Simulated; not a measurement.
# Ti2W3: properties of a relaxed candidate, part 2 of 3

Aim: for this structure of Ti2W3, see whether it has a gap, which orbitals make up the states near it and how charge is shared, tighten the relaxation and compute its phonons.

DFT PBE, scalar-relativistic, plane waves, PAW. Earlier steps stand in the parts before.

## (3) Relaxing to 0.001 eV/Å, on the response runs' mesh and smearing

Contents of input.yaml:

```yaml
crystal:
  lattice:
    - [-1.5919602, 1.5919602, 7.9416208]
    - [1.5919602, -1.5919602, 7.9416208]
    - [1.5919602, 1.5919602, -7.9416208]
  atoms:
    - { symbol: Ti, position: [0.901052, 0.901052, 0.0] }
    - { symbol: Ti, position: [0.098948, 0.098948, 0.0] }
    - { symbol: W, position: [0.70343, 0.70343, 0.0] }
    - { symbol: W, position: [0.29657, 0.29657, 0.0] }
    - { symbol: W, position: [0.5, 0.5, 0.0] }
basis:
  ecutwfc: 420
kpoints:
  mp_grid: { grid: [16, 16, 16] }
hamiltonian:
  xc: pbe
scf:
  occupations: { method: fermi_dirac, width: 0.15 }
output:
  forces: true
  stress: true
  eigenvalues: true
relax:
  adjacent_minimum: "off"
  f_tol: 0.001
  max_steps: 60
  cell: { stress_tol: 0.01 }
```

Command:

```console
$ dft run input.yaml --threads 1 --pin off --max-ram 3072MiB --backend cpu --events-out ev --progress --plain --runs-dir out
```

Output:

```text
Warning: RAYON_NUM_THREADS=1 ignored (pool sized by the plan → 1); use --threads N
basis.fft_grid_basis auto: the FFT boxes are laid along the combinations [[1, 0, 1], [0, 1, 1], [0, 0, 1]] of the cell's own vectors, 3.184, 3.184 and 8.255 Å long. The dense box has 24×24×60 points. Along the cell's own vectors, as sized, it would have 60×60×60, 6.25 times as many. Of the 16 symmetry operations that the crystal satisfies within crystal.symmetry.tolerance (time reversal apart; of a slab, those that keep its plane) the dense box along the cell's own vectors carries 16, and the one as laid loses 12 of those. basis.fft_grid_basis: typed keeps the cell's own vectors: state it where this run's energies or levels are differenced outside the engine with another run's, or held beside a run that keeps those vectors.
band count auto-derived: 41 (N_el = 66.0; filled up to band 33; 40 by the electrons, moments and atoms)
Engine: dft, x86_64-unknown-linux-gnu
Pseudopotentials: kind: paw
Pseudopotential: Ti, paw, valence charge 12, recommended cutoff 420 eV (normal), Ti.paw
Pseudopotential: W, paw, valence charge 14, recommended cutoff 420 eV (normal), W.paw
Functional definition: PBE
  parameter kappa = 0.804
  parameter beta = 0.06672455060314922
  exchange = pbe_x(kappa = kappa, mu = beta*pi^2/3)
  correlation = pbe_c(beta = beta)
Crystal: 5 atoms, lattice volume = 80.507 Å³
Basis set: ecut = 420 eV, 1591 PW (Γ), FFT grids on a1+a3, a2+a3, a3, exchange–correlation on 48×48×120 points (8 copies of the dense FFT grid, shifted against one another)
Bands: 41, of which v1, the nominal top of the filled ones, is band 33 counted from 1 (32 counted from 0)
Symmetry: 16 space group operations
Space group: I4/mmm (ITA 139), of the structure as read, at distance tolerance 4.3e-5 Å
k-points: 349 of 4096
Non-local potential: Ti, projectors of the file, l = 0: 3, l = 1: 2, l = 2: 3, l = 3: 1
Non-local potential: W, projectors of the file, l = 0: 3, l = 1: 2, l = 2: 2, l = 3: 1
PAW form: soft (Blöchl's): semilocal exchange-correlation on the pseudo side does not see the compensation charge
PAW one-centre angular grid: Ti, 590 points (default); XC on 64 Gauss nodes
PAW one-centre angular grid: W, 590 points (default); XC on 64 Gauss nodes
Initial density: superposition of atomic densities (neutral atoms: chi_scale 0, normalization atom), corrected by the library's trained network
Initial wavefunctions: pseudopotential atomic-orbital guess
Functional: x = pbe(κ = 0.804, μ = 0.2195149727645171), c = pbe(β = 0.06672455060314922)
SCF iter   1: F=—  HF=-36154.010359 eV  |F-HF|=—  |Δ(HF+E_count)|=         —  Δρ=1.17e-2  dr2=8.62e-1  ethr=1.77e-3  ⟨swp⟩=4.0  Hψ=52470  notcnv=0
preconditioner: auto → Kerker (q_TF=auto, 2.639 Å⁻¹)  [metal: Δε(μ)=0.001 eV  Ē_g=4.279 eV  σ=0.150 eV  W_gap=0.00  n_scr=22 (ndim 8)  ℏωp=21.1 eV  f_vac=0.000  D(μ)=5.85/eV (n_scr^D=60)]
SCF iter   2: F=—  HF=-36153.973571 eV  |F-HF|=—  |Δ(HF+E_count)|=   3.68e-2  Δρ=5.78e-3  dr2=2.22e-1  ethr=1.31e-3  ⟨swp⟩=1.0  Hψ=17101  notcnv=0
SCF iter   3: F=—  HF=-36153.961633 eV  |F-HF|=—  |Δ(HF+E_count)|=   1.19e-2  Δρ=9.56e-4  dr2=8.77e-4  ethr=3.37e-4  ⟨swp⟩=1.3  Hψ=14444  notcnv=0
SCF iter   4: F=—  HF=-36153.961454 eV  |F-HF|=—  |Δ(HF+E_count)|=   1.79e-4  Δρ=1.95e-4  dr2=1.28e-4  ethr=1.33e-6  ⟨swp⟩=2.0  Hψ=18933  notcnv=0
SCF iter   5: F=—  HF=-36153.961442 eV  |F-HF|=—  |Δ(HF+E_count)|=   1.20e-5  Δρ=4.72e-5  dr2=1.95e-6  ethr=1.94e-7  ⟨swp⟩=1.2  Hψ=14369  notcnv=0
SCF iter   6: F=—  HF=-36153.961424 eV  |F-HF|=—  |Δ(HF+E_count)|=   1.77e-5  Δρ=1.01e-5  dr2=1.51e-7  ethr=1.52e-10  ⟨swp⟩=7.4  Hψ=63241  notcnv=0
SCF iter   7: F=-36153.961424 eV  HF=-36153.961424 eV  |F-HF|=4.66e-10  |Δ(HF+E_count)|=   1.24e-8  Δρ=1.69e-6  dr2=1.43e-9  ethr=1.52e-10  ⟨swp⟩=4.0  Hψ=42442  notcnv=0
SCF 1 converged in 7 iterations: F = -36153.961424 eV  dr2 = 1.43e-9
relax step   1: F+E_penalty+E_count = -36153.96142421 eV  Δ(F+E_penalty+E_count) = +0.000e0 eV  max|allowed force component| = 1.755e-2 eV/Å  Δτ_max = 0.0000 Å  P = +0.548 GPa  Ω = 80.507 Å³  (7 SCF iters, dr2 threshold 1.00e-7 eV, accepted)
Crystal: 5 atoms, lattice volume = 81.128 Å³
Initial density: handed on by an earlier stage of this run
Initial wavefunctions: those handed on with the density
iter 1 solved again at ethr=3.78e-6 eV; its pass at ethr=3.10e-3 eV (dr2=2.50e-3 eV) is discarded
SCF iter   1: F=—  HF=-36153.960229 eV  |F-HF|=—  |Δ(HF+E_count)|=         —  Δρ=8.96e-4  dr2=2.37e-3  ethr=3.78e-6  ⟨swp⟩=2.0  Hψ=66223  notcnv=0
preconditioner: auto → Kerker (q_TF=auto, 2.636 Å⁻¹)  [metal: Δε(μ)=0.001 eV  Ē_g=4.254 eV  σ=0.150 eV  W_gap=0.00  n_scr=22 (ndim 8)  ℏωp=21.0 eV  f_vac=0.000  D(μ)=6.10/eV (n_scr^D=68)]
SCF iter   2: F=—  HF=-36153.960118 eV  |F-HF|=—  |Δ(HF+E_count)|=   1.11e-4  Δρ=4.24e-4  dr2=6.02e-4  ethr=3.59e-6  ⟨swp⟩=1.0  Hψ=14309  notcnv=0
SCF iter   3: F=—  HF=-36153.960078 eV  |F-HF|=—  |Δ(HF+E_count)|=   3.96e-5  Δρ=5.79e-5  dr2=5.86e-6  ethr=9.12e-7  ⟨swp⟩=1.1  Hψ=14344  notcnv=0
SCF iter   4: F=—  HF=-36153.960055 eV  |F-HF|=—  |Δ(HF+E_count)|=   2.30e-5  Δρ=1.50e-5  dr2=1.75e-7  ethr=8.88e-9  ⟨swp⟩=1.8  Hψ=15485  notcnv=0
iter 5 did not close the SCF: its close was put off for the readings that it lacked (scf_convergence_deferred on its scf_iter line)
SCF iter   5: F=-36153.960055 eV  HF=-36153.960055 eV  |F-HF|=2.60e-8  |Δ(HF+E_count)|=   7.95e-9  Δρ=3.64e-6  dr2=2.91e-8  ethr=2.65e-10  ⟨swp⟩=2.0  Hψ=19027  notcnv=0
SCF iter   6: F=-36153.960055 eV  HF=-36153.960055 eV  |F-HF|=1.02e-10  |Δ(HF+E_count)|=   2.27e-9  Δρ=6.36e-7  dr2=2.86e-10  ethr=4.41e-11  ⟨swp⟩=2.5  Hψ=42422  notcnv=0
the search or the solves at the SCF's close seem to have found levels that the self-consistency loop had missed (the run counts 2). By its estimate they hold 2.73e-12 electrons. The energies and the density leave them out; if the run goes on with those levels, later outputs use occupations computed again with them
SCF 2 converged in 6 iterations: F = -36153.960055 eV  dr2 = 2.86e-10
relax step   2: F+E_penalty+E_count = -36153.96005527 eV  Δ(F+E_penalty+E_count) = +1.369e-3 eV  max|allowed force component| = 6.510e-2 eV/Å  Δτ_max = 0.0018 Å  P = -1.089 GPa  Ω = 81.128 Å³  energy of the carried Pulay correction = -1.861e-4 eV  (6 SCF iters, dr2 threshold 5.00e-7 eV, rejected (line search))
Crystal: 5 atoms, lattice volume = 80.719 Å³
iter 1 solved again at ethr=7.21e-7 eV; its pass at ethr=3.10e-3 eV (dr2=4.76e-4 eV) is discarded
SCF iter   1: F=—  HF=-36153.961813 eV  |F-HF|=—  |Δ(HF+E_count)|=         —  Δρ=5.21e-4  dr2=4.23e-4  ethr=7.21e-7  ⟨swp⟩=2.3  Hψ=66452  notcnv=0
preconditioner: auto → Kerker (q_TF=auto, 2.638 Å⁻¹)  [metal: Δε(μ)=0.001 eV  Ē_g=4.270 eV  σ=0.150 eV  W_gap=0.00  n_scr=22 (ndim 8)  ℏωp=21.1 eV  f_vac=0.000  D(μ)=6.07/eV (n_scr^D=68)]
SCF iter   2: F=—  HF=-36153.961783 eV  |F-HF|=—  |Δ(HF+E_count)|=   3.03e-5  Δρ=2.37e-4  dr2=8.60e-5  ethr=6.41e-7  ⟨swp⟩=1.3  Hψ=14434  notcnv=0
SCF iter   3: F=—  HF=-36153.961752 eV  |F-HF|=—  |Δ(HF+E_count)|=   3.12e-5  Δρ=4.04e-5  dr2=1.92e-6  ethr=1.30e-7  ⟨swp⟩=2.0  Hψ=15919  notcnv=0
SCF iter   4: F=—  HF=-36153.961753 eV  |F-HF|=—  |Δ(HF+E_count)|=   1.40e-6  Δρ=8.96e-6  dr2=5.31e-8  ethr=2.90e-9  ⟨swp⟩=2.0  Hψ=17678  notcnv=0
SCF iter   5: F=—  HF=-36153.961753 eV  |F-HF|=—  |Δ(HF+E_count)|=  4.95e-10  Δρ=1.19e-6  dr2=9.72e-10  ethr=8.05e-11  ⟨swp⟩=2.0  Hψ=18498  notcnv=0
SCF iter   6: F=—  HF=-36153.961753 eV  |F-HF|=—  |Δ(HF+E_count)|=  1.16e-10  Δρ=3.01e-7  dr2=9.73e-11  ethr=1.47e-12  ⟨swp⟩=2.2  Hψ=22349  notcnv=0
SCF iter   7: F=-36153.961753 eV  HF=-36153.961753 eV  |F-HF|=1.46e-11  |Δ(HF+E_count)|=  1.46e-11  Δρ=5.38e-8  dr2=1.94e-12  ethr=1.00e-12  ⟨swp⟩=5.2  Hψ=61534  notcnv=0
SCF 3 converged in 7 iterations: F = -36153.961753 eV  dr2 = 1.94e-12
relax step   3: F+E_penalty+E_count = -36153.96175326 eV  Δ(F+E_penalty+E_count) = -3.291e-4 eV  max|allowed force component| = 1.223e-3 eV/Å  Δτ_max = 0.0002 Å  P = -0.004 GPa  Ω = 80.719 Å³  energy of the carried Pulay correction = -6.370e-5 eV  (7 SCF iters, accepted)
Crystal: 5 atoms, lattice volume = 80.718 Å³
iter 1 solved again at ethr=8.69e-10 eV; its pass at ethr=3.10e-3 eV (dr2=5.73e-7 eV) is discarded
SCF iter   1: F=—  HF=-36153.961774 eV  |F-HF|=—  |Δ(HF+E_count)|=         —  Δρ=9.81e-6  dr2=6.37e-7  ethr=8.69e-10  ⟨swp⟩=2.2  Hψ=64122  notcnv=0
preconditioner: auto → Kerker (q_TF=auto, 2.638 Å⁻¹)  [metal: Δε(μ)=0.002 eV  Ē_g=4.273 eV  σ=0.150 eV  W_gap=0.00  n_scr=22 (ndim 8)  ℏωp=21.1 eV  f_vac=0.000  D(μ)=6.07/eV (n_scr^D=68)]
SCF iter   2: F=—  HF=-36153.961754 eV  |F-HF|=—  |Δ(HF+E_count)|=   2.06e-5  Δρ=4.93e-6  dr2=1.66e-7  ethr=8.69e-10  ⟨swp⟩=1.0  Hψ=14309  notcnv=0
SCF iter   3: F=—  HF=-36153.961754 eV  |F-HF|=—  |Δ(HF+E_count)|=   9.02e-9  Δρ=6.90e-7  dr2=1.18e-9  ethr=2.52e-10  ⟨swp⟩=1.0  Hψ=14315  notcnv=0
iter 4 did not close the SCF: its close was put off for the readings that it lacked (scf_convergence_deferred on its scf_iter line)
SCF iter   4: F=-36153.961754 eV  HF=-36153.961754 eV  |F-HF|=1.46e-11  |Δ(HF+E_count)|=  2.47e-10  Δρ=1.66e-7  dr2=2.92e-11  ethr=1.79e-12  ⟨swp⟩=2.4  Hψ=19919  notcnv=0
iter 5 did not close the SCF: its close was put off for the readings that it lacked (scf_convergence_deferred on its scf_iter line)
SCF iter   5: F=-36153.961754 eV  HF=-36153.961754 eV  |F-HF|=2.91e-11  |Δ(HF+E_count)|=  1.46e-11  Δρ=4.07e-8  dr2=2.65e-12  ethr=1.00e-12  ⟨swp⟩=1.0  Hψ=14309  notcnv=0
iter 6 did not close the SCF: its close was put off for the readings that it lacked (scf_convergence_deferred on its scf_iter line)
SCF iter   6: F=-36153.961754 eV  HF=-36153.961754 eV  |F-HF|=1.46e-11  |Δ(HF+E_count)|=  2.91e-11  Δρ=1.14e-8  dr2=1.04e-13  ethr=1.00e-12  ⟨swp⟩=1.0  Hψ=14311  notcnv=0
iter 7 did not close the SCF: its close was put off for the readings that it lacked (scf_convergence_deferred on its scf_iter line)
SCF iter   7: F=-36153.961754 eV  HF=-36153.961754 eV  |F-HF|=0.00e0  |Δ(HF+E_count)|=    0.00e0  Δρ=2.73e-9  dr2=5.58e-15  ethr=1.00e-12  ⟨swp⟩=1.0  Hψ=14309  notcnv=0
SCF iter   8: F=-36153.961754 eV  HF=-36153.961754 eV  |F-HF|=0.00e0  |Δ(HF+E_count)|=  7.28e-12  Δρ=8.23e-10  dr2=7.02e-16  ethr=1.00e-12  ⟨swp⟩=1.3  Hψ=30250  notcnv=0
SCF 4 converged in 8 iterations: F = -36153.961754 eV  dr2 = 7.02e-16
relax step   4: F+E_penalty+E_count = -36153.96175363 eV  Δ(F+E_penalty+E_count) = -3.698e-7 eV  max|allowed force component| = 2.378e-4 eV/Å  Δτ_max = 0.0000 Å  P = -0.000 GPa  Ω = 80.718 Å³  energy of the carried Pulay correction = -6.341e-5 eV  (8 SCF iters, dr2 threshold 9.35e-11 eV, accepted)
Initial wavefunctions: pseudopotential atomic-orbital guess (no wavefunctions were taken with the density)
iter 1 solved again at ethr=1.40e-8 eV; its pass at ethr=3.10e-3 eV (dr2=9.23e-6 eV) is discarded
SCF iter   1: F=—  HF=-36153.961827 eV  |F-HF|=—  |Δ(HF+E_count)|=         —  Δρ=7.29e-5  dr2=9.17e-8  ethr=1.40e-8  ⟨swp⟩=3.5  Hψ=94870  notcnv=0
SCF iter   2: F=—  HF=-36153.961813 eV  |F-HF|=—  |Δ(HF+E_count)|=   1.41e-5  Δρ=3.70e-5  dr2=2.38e-8  ethr=1.39e-10  ⟨swp⟩=2.0  Hψ=20108  notcnv=0
SCF iter   3: F=—  HF=-36153.961815 eV  |F-HF|=—  |Δ(HF+E_count)|=   2.04e-6  Δρ=2.45e-7  dr2=2.72e-11  ethr=3.60e-11  ⟨swp⟩=1.0  Hψ=14310  notcnv=0
iter 4 did not close the SCF: its close was put off for the readings that it lacked (scf_convergence_deferred on its scf_iter line)
SCF iter   4: F=-36153.961815 eV  HF=-36153.961815 eV  |F-HF|=0.00e0  |Δ(HF+E_count)|=  2.18e-11  Δρ=8.17e-8  dr2=1.43e-12  ethr=1.00e-12  ⟨swp⟩=1.3  Hψ=14444  notcnv=0
iter 5 did not close the SCF: its close was put off for the readings that it lacked (scf_convergence_deferred on its scf_iter line)
SCF iter   5: F=-36153.961815 eV  HF=-36153.961815 eV  |F-HF|=0.00e0  |Δ(HF+E_count)|=  2.18e-11  Δρ=1.75e-8  dr2=1.82e-13  ethr=1.00e-12  ⟨swp⟩=1.0  Hψ=14309  notcnv=0
iter 6 did not close the SCF: its close was put off for the readings that it lacked (scf_convergence_deferred on its scf_iter line)
SCF iter   6: F=-36153.961815 eV  HF=-36153.961815 eV  |F-HF|=7.28e-12  |Δ(HF+E_count)|=  7.28e-12  Δρ=3.74e-9  dr2=7.24e-15  ethr=1.00e-12  ⟨swp⟩=1.0  Hψ=14309  notcnv=0
iter 7 did not close the SCF: its close was put off for the readings that it lacked (scf_convergence_deferred on its scf_iter line)
SCF iter   7: F=-36153.961815 eV  HF=-36153.961815 eV  |F-HF|=7.28e-12  |Δ(HF+E_count)|=  7.28e-12  Δρ=1.09e-9  dr2=6.49e-16  ethr=1.00e-12  ⟨swp⟩=1.0  Hψ=14309  notcnv=0
SCF iter   8: F=-36153.961815 eV  HF=-36153.961815 eV  |F-HF|=1.46e-11  |Δ(HF+E_count)|=  1.46e-11  Δρ=2.48e-10  dr2=3.99e-17  ethr=1.00e-12  ⟨swp⟩=3.0  Hψ=36614  notcnv=0
SCF 5 converged in 8 iterations: F = -36153.961815 eV  dr2 = 3.99e-17
relax step   5: F+E_penalty+E_count = -36153.96181514 eV  Δ(F+E_penalty+E_count) = -6.150e-5 eV  max|allowed force component| = 2.415e-4 eV/Å  Δτ_max = 0.0000 Å  P = -0.001 GPa  Ω = 80.718 Å³  stress off target by 1.10e-3 GPa  SCF on the basis re-selected at this cell (its energy is not comparable with the rows above)  (8 SCF iters)
basis re-selected at this cell: Δ(F+E_penalty+E_count) = -6.150e-5 eV, ΔP = -0.000 GPa vs the last step (what re-selecting the basis moved, of the pressure what is left beyond the Pulay correction that the steps carried, after the strain that the cell walked since its last selection, with what the two solves' SCF thresholds leave and, on support functions, any second-order correction that the steps lacked; it is no measure of the basis error at this ecutwfc). This SCF's stress stands 1.10e-3 GPa from its target on what of the cell is left free (relax.cell.stress_tol is 1.00e-2 GPa) and its largest allowed force component is 2.42e-4 eV/Å (relax.f_tol is 1.00e-3 eV/Å): within both
SCF converged after 8 iterations
Free energy (F): -36153.961815 eV
Harris-Foulkes:  -36153.961815 eV  (|F-HF|=1.46e-11)
Internal energy: -36153.517717 eV  (E = F + TS)
E sigma→0 (E₀):  -36153.739766 eV
Entropy (-TS):   -0.444098 eV (-88.820 meV/atom)
Fermi energy:    18.442578 eV
--- Per-component energies (eV) ---
  E_band       = -563.652974
  E_kinetic    = 1896.025474
  E_local      = -3423.579506  (includes V_loc(G=0)·N_el)
  E_nonlocal   = 19.264869
  E_hartree    = 1310.929579
  E_xc         = -995.673977
  E_vxc        = -960.370968  (∫ρ·V_xc dr)
  E_paw        = -27782.919223  (= ΣΔE_a)
  E_vpaw       = -716.852063  (= ΣTr[D̂ρ^β])
  E_aug_tail   = 0.000061  (compensation charges beyond the density's cutoff)
  E_ewald      = -7177.564994
  E_smearing   = -0.444098  (= −TS)
  E_closure    = 0.000000  (closes the sum)
  Σ components = -36153.961815   (vs F -36153.961815, Δ=0.00e0)
--- Forces (eV/Å), atoms counted from 1 ---
  atom   1  Ti     0.00000000     0.00000000     0.00018889
  atom   2  Ti     0.00000000    -0.00000000    -0.00018889
  atom   3  W      0.00000000     0.00000000     0.00024152
  atom   4  W      0.00000000    -0.00000000    -0.00024152
  atom   5  W     -0.00000000     0.00000000     0.00000000
  max |Σ_I F_I| component: 8.67e-19 eV/Å
--- Stress (GPa, compression-positive) ---
       -0.001103       0.000000       0.000000
        0.000000      -0.001103      -0.000000
       -0.000000       0.000000      -0.000264
  P = ⅓ Tr σ = -0.0008 GPa (-0.008 kbar)
--- Band table (eV; the first three rows and the last of 349) ---
  k-point 0: bands = ["-54.8206", "-54.6761", "-54.6321", "-37.6175", "-37.6110", "-19.2609", "-19.2116", "-19.2116", "-18.9536", "-18.8055", "-18.8055", "-18.7967", "-18.6532", "-18.6532", "-13.9681", "-13.8471", "-13.8190", "-13.8190", "-13.8086", "-13.8086", "10.6988", "13.1564", "14.1573", "14.3576", "15.1069", "15.3649", "15.4624", "18.3293", "18.3293", "18.3294", "18.5335", "18.9137", "18.9521", "18.9521", "19.2035", "19.2035", "19.8033", "20.5806", "21.4658", "21.5664", "21.8050"]
  k-point 1: bands = ["-54.8172", "-54.6783", "-54.6314", "-37.6165", "-37.6099", "-19.2684", "-19.2234", "-19.2187", "-18.9514", "-18.8132", "-18.8122", "-18.7798", "-18.6699", "-18.6563", "-13.9633", "-13.8482", "-13.8244", "-13.8208", "-13.8179", "-13.8134", "10.8683", "13.2696", "14.2113", "14.4671", "15.1775", "15.4557", "15.5528", "17.9867", "18.0470", "18.2502", "18.2813", "18.7003", "18.9064", "18.9848", "19.4728", "19.5737", "20.4557", "20.9155", "20.9318", "21.0047", "21.4220"]
  k-point 2: bands = ["-54.8077", "-54.6843", "-54.6296", "-37.6138", "-37.6067", "-19.2902", "-19.2572", "-19.2307", "-18.9457", "-18.8350", "-18.8320", "-18.7388", "-18.7159", "-18.6650", "-13.9511", "-13.8505", "-13.8423", "-13.8398", "-13.8280", "-13.8272", "11.3568", "13.6057", "14.3739", "14.7876", "15.3916", "15.7233", "15.8067", "17.4923", "17.6319", "17.6481", "18.1028", "18.4456", "18.6487", "19.0666", "19.7577", "19.9335", "20.1265", "20.2166", "21.1220", "21.4930", "21.5590"]
  k-point 348: bands = ["-54.8206", "-54.6763", "-54.6320", "-37.6177", "-37.6108", "-19.2701", "-19.2118", "-19.2118", "-18.9233", "-18.8177", "-18.8044", "-18.8044", "-18.6541", "-18.6541", "-13.9575", "-13.8580", "-13.8190", "-13.8190", "-13.8086", "-13.8086", "11.1644", "12.0070", "14.2411", "14.4030", "15.2053", "15.8018", "16.1265", "17.2216", "18.3424", "18.3424", "18.6475", "18.8931", "18.8931", "19.3689", "19.6955", "19.6955", "20.2195", "20.2195", "20.5580", "20.6864", "21.3971"]
--- Relaxed structure (4 steps of the walk, 3 accepted, 1 SCFs on fresh bases) ---
  F+E_penalty+E_count = -36153.96181514 eV   max|allowed force component| = 2.415e-4 eV/Å   (the final SCF, on the basis selected at the relaxed cell)
  cell:  # Å, volume = 80.7182 Å³
    - [-1.5926614980831966, 1.5926614980831966, 7.955442790088526]
    - [1.5926614980831966, -1.5926614980831966, 7.955442790088526]
    - [1.5926614980831966, 1.5926614980831966, -7.955442790088526]
  atoms:
    - { symbol: Ti, position: [0.9010436094818385, 0.9010436094818385, -1.0149895819614598e-35] }
    - { symbol: Ti, position: [0.09895639051816157, 0.09895639051816157, -1.2682559611493517e-36] }
    - { symbol: W, position: [0.7034421507280345, 0.7034421507280345, -7.50466406791403e-36] }
    - { symbol: W, position: [0.2965578492719656, 0.2965578492719656, -3.381843810827718e-36] }
    - { symbol: W, position: [0.5, 0.5, -5.930594182891227e-36] }
```

It took 5.1 min on 1 thread of Intel Xeon Platinum 8259CL at 2.50GHz (Skylake/Cascade Lake), shared host; peak memory 1.1 GiB.

The steps of the relaxation:

| step | E - E(step 1) (eV/cell) | largest force component (eV/Å) | pressure (GPa) | volume (Å³) |
| --- | --- | --- | --- | --- |
| 1 | 0.0000 | 0.0175 | 0.55 | 80.51 |
| 2 | 0.0014 | 0.0651 | -1.09 | 81.13 |
| 3 | -0.0003 | 0.0012 | 0.00 | 80.72 |
| 4 | -0.0003 | 0.0002 | 0.00 | 80.72 |
| 5 | -0.0004 | 0.0002 | 0.00 | 80.72 |

Step 1 is the start. Step 5 repeats the geometry before it on a plane-wave basis chosen anew for that cell, so its energy need not be comparable with the rows above. Step 2 was tried and not accepted.

Lengths and angles in the start's conventional setting:

|  | before | after | change |
| --- | --- | --- | --- |
| a (Å) | 3.184 | 3.185 | 0.0 % |
| b (Å) | 3.184 | 3.185 | 0.0 % |
| c (Å) | 15.883 | 15.911 | +0.2 % |
| volume (Å³/atom) | 16.10 | 16.14 | +0.3 % |
| shortest distance (Å) | 2.694 | 2.696 | +0.1 % |
| space group (0.01 Å) | I4/mmm | I4/mmm | same |

Forces and stress were held to the start's 16 operations: a distortion of lower symmetry was not tested.

(Continued in part 3 of 3.)
